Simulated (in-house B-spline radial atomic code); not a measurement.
# Bk⁶⁶⁺: excited configurations in jj coupling

How much energy does it take to promote electrons of Bk⁶⁶⁺ to other shells? Each configuration is solved by itself and compared with the reference.

Method: Dirac-Hartree-Fock, average of configuration, Fermi nucleus, basis-set limit. Code: in-house B-spline radial atomic code version 1.

## (1) The atom as given

| Property | Result |
| --- | --- |
| element | berkelium (Z = 97) |
| charge | +66 |
| electrons | 31 |
| configuration | 1s2 2s2 2p6 3s2 3p6 3d10 4s2 4p-1 |
| Hamiltonian | Dirac-Coulomb |
| nucleus | Fermi, rms radius 5.815 fm |

In configurations, a minus sign after the shell means j = l − 1/2 and a plus sign j = l + 1/2; the count of electrons follows.

Settings, as recorded:

```ini
Z = 97
electrons = 31.0
configuration = 1s2 2s2 2p6 3s2 3p6 3d10 4s2 4p-1
hamiltonian = dirac
method = hf
spin_polarised = False
nucleus = fermi
rms_radius = 5.815319278795736
mass_number = 247
atomic_mass = 247.070305889
speed_of_light = 137.035999084
```

From the earlier run of the reference: total energy -28295.732152 hartree. Levels, eight at most:

```csv
orbital,occupation,energy (eV),<r> (bohr)
2p3/2,4,-23781.1,0.05257
3s1/2,2,-10612.6,0.1332
3p1/2,2,-10228.6,0.1247
3p3/2,4,-8988.12,0.1426
3d3/2,4,-8418.06,0.1224
3d5/2,6,-8172.07,0.1276
4s1/2,2,-5199.36,0.2644
4p1/2,1,-5046.35,0.2587
```

## (2) Run with 1s2 2s2 2p6 3s2 3p6 3d-4 3d+5 4s2 4p-1 8d+1

The settings differ from step 1 so:

```diff
@@ -2,3 +2,3 @@
 electrons = 31.0
-configuration = 1s2 2s2 2p6 3s2 3p6 3d10 4s2 4p-1
+configuration = 1s2 2s2 2p6 3s2 3p6 3d-4 3d+5 4s2 4p-1 8d+1
 hamiltonian = dirac
```

From the run's result record (rounded, not every field):

```text
{
  "status": "converged",
  "iterations": 8,
  "energy [hartree]": {"total": -28032.6994652, "kinetic": 36285.3640936, "nuclear": -68130.2573846, "coulomb": 4147.51964555, "exact_exchange": -335.325819801},
  "breit [hartree]": {"gaunt": 47.14224, "retardation": -4.693588, "frequency_dependence": -1.230127},
  "qed [hartree]": {"self_energy": 42.72983, "uehling": -11.63853, "wichmann_kroll": 0.6558517},
  "recoil [hartree]": 0.03748255,
  "total_with_corrections [hartree]": -27959.6963126,
  "orbitals [hartree, bohr; first row names the columns]": [
    ["name", "occ", "eps", "<r>"],
    ["1s1/2", 2.0, -5036.2083, 0.0126],
    ["2s1/2", 2.0, -1097.6722, 0.05187],
    ["2p1/2", 2.0, -1065.9026, 0.041718],
    ["2p3/2", 4.0, -880.84423, 0.052523],
    ["3s1/2", 2.0, -395.22251, 0.13278],
    ["3p1/2", 2.0, -381.421, 0.12423],
    ["3p3/2", 4.0, -335.19241, 0.14203],
    ["3d3/2", 4.0, -315.04624, 0.12174],
    ["3d5/2", 5.0, -305.83803, 0.12695],
    ["4s1/2", 2.0, -194.18209, 0.26265],
    ["4p1/2", 1.0, -188.65605, 0.25676],
    ["8d5/2", 1.0, -37.110339, 1.3093]
  ],
  "sum_r [bohr^k]": {"-1": 702.5991, "1": 4.717659, "2": 2.511097},
  "energy_minus_base [hartree]": 263.032687,
  "energy_minus_base_with_corrections [hartree]": 262.725044
}
```

It took 0.48 s on 1 thread, shared host.

energy_minus_base is the energy less that of the reference run.

## (3) Run with 1s2 2s2 2p6 3s2 3p6 3d-4 3d+5 4s2 4p-1 7p+1

The settings differ from step 2 so:

```diff
@@ -2,3 +2,3 @@
 electrons = 31.0
-configuration = 1s2 2s2 2p6 3s2 3p6 3d-4 3d+5 4s2 4p-1 8d+1
+configuration = 1s2 2s2 2p6 3s2 3p6 3d-4 3d+5 4s2 4p-1 7p+1
 hamiltonian = dirac
```

From the record:

```text
{
  "status": "converged",
  "iterations": 8,
  "energy [hartree]": {"total": -28046.4320733, "kinetic": 36300.5794394, "nuclear": -68168.5384621, "coulomb": 4156.93041261, "exact_exchange": -335.403463218},
  "breit [hartree]": {"gaunt": 47.16784, "retardation": -4.698137, "frequency_dependence": -1.233599},
  "qed [hartree]": {"self_energy": 42.7346, "uehling": -11.63847, "wichmann_kroll": 0.655854},
  "recoil [hartree]": 0.03750341,
  "total_with_corrections [hartree]": -27973.406485,
  "orbitals [hartree, bohr; first row names the columns]": [
    ["name", "occ", "eps", "<r>"],
    ["1s1/2", 2.0, -5035.8288, 0.012601],
    ["2s1/2", 2.0, -1097.343, 0.051871],
    ["2p1/2", 2.0, -1065.5629, 0.041719],
    ["2p3/2", 4.0, -880.51731, 0.052524],
    ["3s1/2", 2.0, -394.92303, 0.13278],
    ["3p1/2", 2.0, -381.11708, 0.12423],
    ["3p3/2", 4.0, -334.89745, 0.14203],
    ["3d3/2", 4.0, -314.74455, 0.12175],
    ["3d5/2", 5.0, -305.53517, 0.12695],
    ["4s1/2", 2.0, -193.90984, 0.26267],
    ["4p1/2", 1.0, -188.3796, 0.25678],
    ["7p3/2", 1.0, -50.843045, 0.97398]
  ],
  "sum_r [bohr^k]": {"-1": 702.9937, "1": 4.3825, "2": 1.649906},
  "energy_minus_base [hartree]": 249.300079,
  "energy_minus_base_with_corrections [hartree]": 249.014872
}
```

Wall time 0.5 s (1 thread, shared host).

## (4) 1s2 2s2 2p6 3s2 3p6 3d-3 3d+6 4s2 4p-1 8g-1

The settings differ from step 3 so:

```diff
@@ -2,3 +2,3 @@
 electrons = 31.0
-configuration = 1s2 2s2 2p6 3s2 3p6 3d-4 3d+5 4s2 4p-1 7p+1
+configuration = 1s2 2s2 2p6 3s2 3p6 3d-3 3d+6 4s2 4p-1 8g-1
 hamiltonian = dirac
```

From the record:

```text
{
  "status": "converged",
  "iterations": 8,
  "energy [hartree]": {"total": -28022.0788958, "kinetic": 36256.0060125, "nuclear": -68085.0925289, "coulomb": 4141.89761988, "exact_exchange": -334.889999351},
  "breit [hartree]": {"gaunt": 46.98925, "retardation": -4.688935, "frequency_dependence": -1.236496},
  "qed [hartree]": {"self_energy": 42.75139, "uehling": -11.63923, "wichmann_kroll": 0.655889},
  "recoil [hartree]": 0.03752578,
  "total_with_corrections [hartree]": -27949.2094989,
  "orbitals [hartree, bohr; first row names the columns]": [
    ["name", "occ", "eps", "<r>"],
    ["1s1/2", 2.0, -5036.683, 0.0126],
    ["2s1/2", 2.0, -1098.0269, 0.051864],
    ["2p1/2", 2.0, -1066.0466, 0.041698],
    ["2p3/2", 4.0, -881.37021, 0.052526],
    ["3s1/2", 2.0, -395.30535, 0.13274],
    ["3p1/2", 2.0, -381.0328, 0.12423],
    ["3p3/2", 4.0, -335.45754, 0.14195],
    ["3d3/2", 3.0, -315.07173, 0.1217],
    ["3d5/2", 6.0, -305.98497, 0.12688],
    ["4s1/2", 2.0, -194.16688, 0.26262],
    ["4p1/2", 1.0, -188.6052, 0.25675],
    ["8g7/2", 1.0, -35.506883, 1.2636]
  ],
  "sum_r [bohr^k]": {"-1": 702.1335, "1": 4.676167, "2": 2.395829},
  "energy_minus_base [hartree]": 273.653256,
  "energy_minus_base_with_corrections [hartree]": 273.211858
}
```

It took 0.59 s on 1 thread, shared host.

## (5) Configuration 1s2 2s2 2p6 3s2 3p6 3d10 4s1 4p+1 6d+1

The settings differ from step 4 so:

```diff
@@ -2,3 +2,3 @@
 electrons = 31.0
-configuration = 1s2 2s2 2p6 3s2 3p6 3d-3 3d+6 4s2 4p-1 8g-1
+configuration = 1s2 2s2 2p6 3s2 3p6 3d10 4s1 4p+1 6d+1
 hamiltonian = dirac
```

From the record:

```text
{
  "status": "converged",
  "iterations": 8,
  "energy [hartree]": {"total": -28155.9311782, "kinetic": 36299.4012919, "nuclear": -68358.8245007, "coulomb": 4245.61716635, "exact_exchange": -342.1251358},
  "breit [hartree]": {"gaunt": 47.1564, "retardation": -4.72531, "frequency_dependence": -1.269078},
  "qed [hartree]": {"self_energy": 42.4872, "uehling": -11.55571, "wichmann_kroll": 0.6513069},
  "recoil [hartree]": 0.03749058,
  "total_with_corrections [hartree]": -28083.1488725,
  "orbitals [hartree, bohr; first row names the columns]": [
    ["name", "occ", "eps", "<r>"],
    ["1s1/2", 2.0, -5032.709, 0.0126],
    ["2s1/2", 2.0, -1093.5912, 0.051887],
    ["2p1/2", 2.0, -1061.6815, 0.041726],
    ["2p3/2", 4.0, -876.99485, 0.052547],
    ["3s1/2", 2.0, -392.40878, 0.13319],
    ["3p1/2", 2.0, -378.27346, 0.12461],
    ["3p3/2", 4.0, -332.82411, 0.14239],
    ["3d3/2", 4.0, -311.87965, 0.12224],
    ["3d5/2", 6.0, -302.88299, 0.12747],
    ["4s1/2", 1.0, -192.92282, 0.26353],
    ["4p3/2", 1.0, -170.98277, 0.28301],
    ["6d5/2", 1.0, -67.11343, 0.70437]
  ],
  "sum_r [bohr^k]": {"-1": 704.9538, "1": 4.012454, "2": 1.108185},
  "energy_minus_base [hartree]": 139.800974,
  "energy_minus_base_with_corrections [hartree]": 139.272484
}
```

It took 0.49 s on 1 thread, shared host.

## (6) Run with 1s2 2s2 2p6 3s2 3p6 3d-3 3d+6 4s2 4p+1 5f+1

The settings differ from step 5 so:

```diff
@@ -2,3 +2,3 @@
 electrons = 31.0
-configuration = 1s2 2s2 2p6 3s2 3p6 3d10 4s1 4p+1 6d+1
+configuration = 1s2 2s2 2p6 3s2 3p6 3d-3 3d+6 4s2 4p+1 5f+1
 hamiltonian = dirac
```

From the record:

```text
{
  "status": "converged",
  "iterations": 8,
  "energy [hartree]": {"total": -28064.3998536, "kinetic": 36251.4660745, "nuclear": -68162.1576552, "coulomb": 4181.58642486, "exact_exchange": -335.294697661},
  "breit [hartree]": {"gaunt": 46.87031, "retardation": -4.697878, "frequency_dependence": -1.267745},
  "qed [hartree]": {"self_energy": 42.74296, "uehling": -11.62543, "wichmann_kroll": 0.6549914},
  "recoil [hartree]": 0.03774321,
  "total_with_corrections [hartree]": -27991.6848999,
  "orbitals [hartree, bohr; first row names the columns]": [
    ["name", "occ", "eps", "<r>"],
    ["1s1/2", 2.0, -5035.6449, 0.0126],
    ["2s1/2", 2.0, -1096.6919, 0.051861],
    ["2p1/2", 2.0, -1064.5961, 0.041702],
    ["2p3/2", 4.0, -880.07751, 0.052519],
    ["3s1/2", 2.0, -393.98073, 0.13274],
    ["3p1/2", 2.0, -379.51584, 0.12428],
    ["3p3/2", 4.0, -334.21196, 0.14195],
    ["3d3/2", 3.0, -313.66344, 0.12172],
    ["3d5/2", 6.0, -304.68288, 0.12691],
    ["4s1/2", 2.0, -192.94188, 0.2629],
    ["4p3/2", 1.0, -171.31362, 0.28198],
    ["5f7/2", 1.0, -93.80623, 0.44451]
  ],
  "sum_r [bohr^k]": {"-1": 702.9278, "1": 3.883144, "2": 0.8300809},
  "energy_minus_base [hartree]": 231.332298,
  "energy_minus_base_with_corrections [hartree]": 230.736457
}
```

Run time: 0.63 s. Hardware: 1 thread, shared host.

## (7) Configuration 1s2 2s2 2p6 3s2 3p6 3d10 4s2 4p+1

The settings differ from step 6 so:

```diff
@@ -2,3 +2,3 @@
 electrons = 31.0
-configuration = 1s2 2s2 2p6 3s2 3p6 3d-3 3d+6 4s2 4p+1 5f+1
+configuration = 1s2 2s2 2p6 3s2 3p6 3d10 4s2 4p+1
 hamiltonian = dirac
```

From the record:

```text
{
  "status": "converged",
  "iterations": 8,
  "energy [hartree]": {"total": -28280.012193, "kinetic": 36480.530865, "nuclear": -68734.0922032, "coulomb": 4320.86989092, "exact_exchange": -347.320745771},
  "breit [hartree]": {"gaunt": 47.37421, "retardation": -4.749925, "frequency_dependence": -1.264559},
  "qed [hartree]": {"self_energy": 42.71162, "uehling": -11.61878, "wichmann_kroll": 0.6546259},
  "recoil [hartree]": 0.03771034,
  "total_with_corrections [hartree]": -28206.8672928,
  "orbitals [hartree, bohr; first row names the columns]": [
    ["name", "occ", "eps", "<r>"],
    ["1s1/2", 2.0, -5029.6438, 0.0126],
    ["2s1/2", 2.0, -1091.0374, 0.051888],
    ["2p1/2", 2.0, -1058.9777, 0.041735],
    ["2p3/2", 4.0, -874.36927, 0.052559],
    ["3s1/2", 2.0, -390.30806, 0.13315],
    ["3p1/2", 2.0, -376.02957, 0.1247],
    ["3p3/2", 4.0, -330.65562, 0.14254],
    ["3d3/2", 4.0, -309.61395, 0.12236],
    ["3d5/2", 6.0, -300.62848, 0.12761],
    ["4s1/2", 2.0, -191.20936, 0.26438],
    ["4p3/2", 1.0, -169.72503, 0.28379]
  ],
  "sum_r [bohr^k]": {"-1": 708.8239, "1": 3.576223, "2": 0.6287426},
  "energy_minus_base [hartree]": 15.7199588,
  "energy_minus_base_with_corrections [hartree]": 15.5540638
}
```

It took 0.38 s on 1 thread, shared host.

## (8) Energies above the reference

| net move | configuration | energy above the reference (eV) | with Breit, QED, recoil (eV) | largest <r> (bohr) |
| --- | --- | --- | --- | --- |
| 4p1/2 → 4p3/2 | 1s2 2s2 2p6 3s2 3p6 3d10 4s2 4p+1 | 427.76 | 423.25 | 0.284 |
| 4p1/2, 4s → 4p3/2, 6d5/2 | 1s2 2s2 2p6 3s2 3p6 3d10 4s1 4p+1 6d+1 | 3804.18 | 3789.80 | 0.704 |
| 3d3/2, 4p1/2 → 4p3/2, 5f7/2 | 1s2 2s2 2p6 3s2 3p6 3d-3 3d+6 4s2 4p+1 5f+1 | 6294.87 | 6278.66 | 0.445 |
| 3d5/2 → 7p3/2 | 1s2 2s2 2p6 3s2 3p6 3d-4 3d+5 4s2 4p-1 7p+1 | 6783.80 | 6776.04 | 0.974 |
| 3d5/2 → 8d5/2 | 1s2 2s2 2p6 3s2 3p6 3d-4 3d+5 4s2 4p-1 8d+1 | 7157.48 | 7149.11 | 1.31 |
| 3d3/2 → 8g7/2 | 1s2 2s2 2p6 3s2 3p6 3d-3 3d+6 4s2 4p-1 8g-1 | 7446.48 | 7434.47 | 1.26 |

At the bottom stands 4p1/2 → 4p3/2 (427.76 eV), at the top 3d3/2 → 8g7/2 (7446.48 eV). Koopmans' estimate of the ionisation threshold is 5046.35 eV; 4 configurations exceed it by over 2 % and could autoionise. Two partly filled shells share a symmetry and can mix in the average, which may lower the energy, for: 3d5/2 → 8d5/2. These are averages over configurations, without correlation, not spectroscopic levels.
